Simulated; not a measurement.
# Y3Cl2: the cost of one run

Computed with an electronic-structure code (DFT PBE, scalar-relativistic, plane waves, PAW, unless a step's input says otherwise).

### Step 1. Starting point

The structure is trigonal, space group R32 (No. 155). The conventional cell has a = 7.021 Å, b = 7.021 Å, c = 8.721 Å, α = 90.00°, β = 90.00°, γ = 120.00°. Y (site symmetry 2) has 4 Cl at 2.76 to 2.81 Å and 4 Y at 3.06 to 3.10 Å as nearest neighbours. Around Cl (site symmetry 3) lie 6 Y at 2.76 to 2.81 Å.

Structure file:

```cif
data_structure
_symmetry_space_group_name_H-M 'P 1'
_symmetry_Int_Tables_number 1
_cell_length_a 4.9884
_cell_length_b 4.9884
_cell_length_c 4.9884
_cell_angle_alpha 89.459
_cell_angle_beta 89.459
_cell_angle_gamma 89.459
_cell_volume 124.12
loop_
_atom_site_label
_atom_site_type_symbol
_atom_site_fract_x
_atom_site_fract_y
_atom_site_fract_z
_atom_site_occupancy
Y1 Y 0.50000 0.24490 0.75510 1
Y2 Y 0.75510 0.50000 0.24490 1
Y3 Y 0.24490 0.75510 0.50000 1
Cl1 Cl 0.25210 0.25210 0.25210 1
Cl2 Cl 0.74790 0.74790 0.74790 1
```

(A quick probe on a coarse mesh, which set the mesh and smearing, is not shown.)

### Step 3. A loose first relaxation

input.yaml

```yaml
crystal:
  lattice:
    - [3.5106455564, 2.026872157, 2.9071259738]
    - [-3.5106455564, 2.026872157, 2.9071259738]
    - [0.0, -4.0537443139, 2.9071259738]
  atoms:
    - { symbol: "Y", position: [0.5, 0.2449, 0.7551] }
    - { symbol: "Y", position: [0.7551, 0.5, 0.2449] }
    - { symbol: "Y", position: [0.2449, 0.7551, 0.5] }
    - { symbol: Cl, position: [0.2521, 0.2521, 0.2521] }
    - { symbol: Cl, position: [0.7479, 0.7479, 0.7479] }
basis:
  ecutwfc: 420
kpoints:
  mp_grid: { grid: [3, 3, 3] }
hamiltonian:
  xc: pbe
scf:
  occupations: { method: gaussian, width: 0.1 }
  lower_state_search: "off"
output:
  forces: true
  stress: true
  eigenvalues: true
relax:
  adjacent_minimum: "off"
  f_tol: 0.04
  max_steps: 70
  cell: { stress_tol: 0.4 }
```

Command:

```console
> dft run input.yaml --threads 1 --pin off --max-ram 2560MiB --backend cpu --events-out ev --progress --plain --runs-dir out
```

Q: Estimate wall time and peak memory on 1 thread of Intel Xeon Platinum 8259CL at 2.50GHz (Skylake/Cascade Lake), shared host.

About 42 s, with a peak of 0.4 GiB.
